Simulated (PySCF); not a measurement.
# SnF2 (SMILES [F][Sn][F]): FCI/STO-3G

Aim: the energy change on altering one bond length of SnF2 at FCI/STO-3G, from 2 runs. 

The calculation is run with PySCF 2.14.0.

7 further runs of the same task are left out: 7 set aside as unsound or not needed.

## Step 1: The system as given

SnF2 has 3 atoms, charge 0, and is taken as a singlet. SMILES: `[F][Sn][F]`. Geometry: a GFN2-xTB relaxation, a rough one for these elements and not checked as a minimum.

Bond lengths: Sn1–F2 2.077 Å, Sn1–F3 2.076 Å. Angles: F2–Sn1–F3 102.6°.

## Step 2: A single-point energy at FCI/STO-3G

calc.py reads:

```python
from pyscf import gto, scf, mcscf
from pyscf import fci

molecule = gto.M(
    atom='''
Sn     0.009997    -0.014286    -1.634897
F      3.058163    -0.040119     0.837262
F     -3.068178     0.054405     0.797634
''',
    spin=0,
    unit='bohr',
    max_memory=1860,
    verbose=3,
    basis='sto-3g',
)

mf = scf.RHF(molecule)
mf.conv_tol = 1e-10
mf.kernel()
if not mf.converged:
    mf = mf.newton().run(mf.mo_coeff, mf.mo_occ)

cas = mcscf.CASCI(mf, mf.mo_coeff.shape[-1] - 20, (molecule.nelec[0] - 20, molecule.nelec[1] - 20))  # full CI above the frozen core
cas.fcisolver = fci.direct_spin0.FCI(molecule)  # even spin states alone
cas.kernel()
print('<S^2> = %.4f' % cas.fcisolver.spin_square(cas.ci, cas.ncas, cas.nelecas)[0])
e_tot = cas.e_tot
print(f'total energy: {e_tot:.8f} hartree')
```

Launch:

```console
$ OMP_NUM_THREADS=1 python calc.py
```

The log of the run:

```text
converged SCF energy = -6159.31021387996
CASCI E = -6159.42248836984  E(CI) = -173.521346527306  S^2 = 0.0000000
<S^2> = 0.0000
total energy: -6159.42248837 hartree
```

It took 31 s on 1 thread of Arm Neoverse V1, shared host; peak memory 0.22 GiB.

## Step 3: The distorted shape at the same level

run.py reads:

```python
from pyscf import gto, mcscf
from pyscf import fci

system = gto.M(
    atom='''
Sn    -0.599699    -0.009120    -2.129379
F      3.058163    -0.040119     0.837262
F     -3.677874     0.059572     0.303152
''',
    basis='sto-3g',
    charge=0,
    verbose=4,
    unit='bohr',
    spin=0,
    max_memory=1860,
)

myscf = system.RHF()
myscf.conv_tol = 1e-10
myscf.kernel()
if not myscf.converged:
    myscf = myscf.newton().run(myscf.mo_coeff, myscf.mo_occ)

cas = mcscf.CASCI(myscf, myscf.mo_coeff.shape[-1] - 20, (system.nelec[0] - 20, system.nelec[1] - 20))  # full CI above the frozen core
cas.fcisolver = fci.direct_spin0.FCI(system)  # even spin states alone
cas.kernel()
print('<S^2> = %.4f' % cas.fcisolver.spin_square(cas.ci, cas.ncas, cas.nelecas)[0])
etot = cas.e_tot
print('E(%s) = %.9f' % ('FCI', etot))
```

Launch:

```console
$ OMP_NUM_THREADS=1 python run.py
```

The log of the run:

```text
PySCF version 2.14.0

[INPUT] num. atoms = 3
[INPUT] num. electrons = 68
[INPUT] charge = 0
[INPUT] spin (= nelec alpha-beta = 2S) = 0
[INPUT] symmetry False subgroup None
[INPUT] Mole.unit = bohr
[INPUT] Symbol           X                Y                Z      unit          X                Y                Z       unit  Magmom
[INPUT]  1 Sn    -0.317347044212  -0.004826096164  -1.126818840212 AA   -0.599699000000  -0.009120000000  -2.129379000000 Bohr   0.0
[INPUT]  2 F      1.618310166879  -0.021230060525   0.443059969969 AA    3.058163000000  -0.040119000000   0.837262000000 Bohr   0.0
[INPUT]  3 F     -1.946247105435   0.031524144809   0.160421129845 AA   -3.677874000000   0.059572000000   0.303152000000 Bohr   0.0

nuclear repulsion = 222.213606182773
number of shells = 17
number of NR pGTOs = 111
number of NR cGTOs = 37
basis = sto-3g
ecp = {}

******** <class 'pyscf.scf.hf.RHF'> ********
method = RHF
initial guess = minao
damping factor = 0
level_shift factor = 0
DIIS = <class 'pyscf.scf.diis.CDIIS'>
diis_start_cycle = 1
diis_space = 8
diis_damp = 0
SCF conv_tol = 1e-10
SCF conv_tol_grad = None
SCF max_cycles = 50
direct_scf = True
direct_scf_tol = 1e-13
Set gradient conv threshold to 1e-05
Initial guess from minao.
init E= -6141.48645834495
  HOMO = -0.645466544533263  LUMO = -0.359221271228487  gap/eV = 7.78913
cycle= 1 E= -6159.03803259496  delta_E= -17.6  |g|= 0.449  |ddm|= 1.85
  HOMO = -0.0131121778870081  LUMO = 0.0824252881379797  gap/eV = 2.59971
cycle= 2 E= -6159.07615519116  delta_E= -0.0381  |g|= 0.54  |ddm|= 1.96
  HOMO = -0.187128133075492  LUMO = 0.118873424146776  gap/eV = 8.32673
cycle= 3 E= -6159.2127839281  delta_E= -0.137  |g|= 0.0813  |ddm|= 0.935
  HOMO = -0.186656744213012  LUMO = 0.131689999948074  gap/eV = 8.66266
cycle= 4 E= -6159.22010791186  delta_E= -0.00732  |g|= 0.0396  |ddm|= 0.258
  HOMO = -0.194555593347011  LUMO = 0.139080100846407  gap/eV = 9.07869
cycle= 5 E= -6159.222519458  delta_E= -0.00241  |g|= 0.0143  |ddm|= 0.16
  HOMO = -0.190696246927397  LUMO = 0.140767136941999  gap/eV = 9.01958
cycle= 6 E= -6159.22290694287  delta_E= -0.000387  |g|= 0.00324  |ddm|= 0.0923
  HOMO = -0.191365315211991  LUMO = 0.140701278326222  gap/eV = 9.03599
cycle= 7 E= -6159.22291659238  delta_E= -9.65e-06  |g|= 0.00108  |ddm|= 0.0125
  HOMO = -0.191177404318557  LUMO = 0.140639029447232  gap/eV = 9.02919
cycle= 8 E= -6159.22291833345  delta_E= -1.74e-06  |g|= 0.000333  |ddm|= 0.00663
  HOMO = -0.191161308133965  LUMO = 0.14066977564362  gap/eV = 9.02958
cycle= 9 E= -6159.2229185333  delta_E= -2e-07  |g|= 8.11e-05  |ddm|= 0.00181
  HOMO = -0.191175205914506  LUMO = 0.140668618429685  gap/eV = 9.02993
cycle= 10 E= -6159.22291854285  delta_E= -9.55e-09  |g|= 3.38e-05  |ddm|= 0.000305
  HOMO = -0.191176001168038  LUMO = 0.140665117418817  gap/eV = 9.02986
cycle= 11 E= -6159.22291854567  delta_E= -2.83e-09  |g|= 1.53e-05  |ddm|= 0.000276
  HOMO = -0.191174008329893  LUMO = 0.140667720735025  gap/eV = 9.02987
cycle= 12 E= -6159.22291854593  delta_E= -2.55e-10  |g|= 2.06e-06  |ddm|= 6.87e-05
  HOMO = -0.191174017966625  LUMO = 0.140667405273152  gap/eV = 9.02987
cycle= 13 E= -6159.22291854592  delta_E= 1e-11  |g|= 1.81e-07  |ddm|= 9.33e-06
  HOMO = -0.191173999887114  LUMO = 0.140667414102032  gap/eV = 9.02986
Extra cycle  E= -6159.22291854593  delta_E= -1.82e-11  |g|= 8.55e-08  |ddm|= 5.02e-07
converged SCF energy = -6159.22291854593

******** <class 'pyscf.mcscf.casci.CASCI'> ********
CAS (14e+14e, 17o), ncore = 20, nvir = 0
natorb = False
canonicalization = True
sorting_mo_energy = False
******** <class 'pyscf.fci.direct_spin0.FCISolver'> ********
max. cycles = 100
conv_tol = 1e-10
davidson only = False
linear dependence = 1e-14
level shift = 0.001
max iter space = 12
nroots = 1
pspace_size = 400
spin = None
Density matrix diagonal elements [1.9980144  1.99891009 1.99988373 1.99992371 1.99993356 1.99994087
 1.99989851 1.9539699  1.98752519 1.94174688 1.99333641 1.93605377
 1.88538223 1.79970008 0.15878082 0.25296173 0.09403812]
CASCI converged
CASCI E = -6159.36667207713  E(CI) = -168.564681815154  S^2 = 0.0000000
<S^2> = 0.0000
E(FCI) = -6159.366672077
```

It took 38 s on 1 thread of Arm Neoverse V1, shared host; peak memory 0.22 GiB.

## Step 4: What came out

At FCI/STO-3G, 20 core orbitals frozen:

```
                                                          quantity           value
                                         first shape: total energy  -6159.42249 Eh
                 first shape: dipole moment (Hartree–Fock density)          1.12 D
                  first shape: HOMO energy (Hartree–Fock orbitals)        -5.53 eV
                  first shape: LUMO energy (Hartree–Fock orbitals)         4.24 eV
                first shape: HOMO–LUMO gap (Hartree–Fock orbitals)         9.77 eV
         first shape: correlation energy (20 core orbitals frozen)      -112.3 mEh
                                     distorted shape: total energy  -6159.36667 Eh
             distorted shape: dipole moment (Hartree–Fock density)          1.90 D
              distorted shape: HOMO energy (Hartree–Fock orbitals)        -5.20 eV
              distorted shape: LUMO energy (Hartree–Fock orbitals)         3.83 eV
            distorted shape: HOMO–LUMO gap (Hartree–Fock orbitals)         9.03 eV
     distorted shape: correlation energy (20 core orbitals frozen)      -143.8 mEh
energy change with the Sn1–F2 bond stretched from 2.077 to 2.492 Å        1.519 eV
```

**Reading.** With the Sn1–F2 bond stretched from 2.077 to 2.492 Å the energy rises by 1.52 eV (147 kJ/mol). The first shape isn't relaxed at this level, so the change isn't measured from a minimum. The minimal basis adds a large error of its own. Mulliken charges (first shape) of the mean-field density run from -0.34 on F2 to +0.67 on Sn1; they depend strongly on the basis. Relativity is left out (first shape) although the molecule holds a heavy atom. Relativity is left out (distorted shape) although the molecule holds a heavy atom.
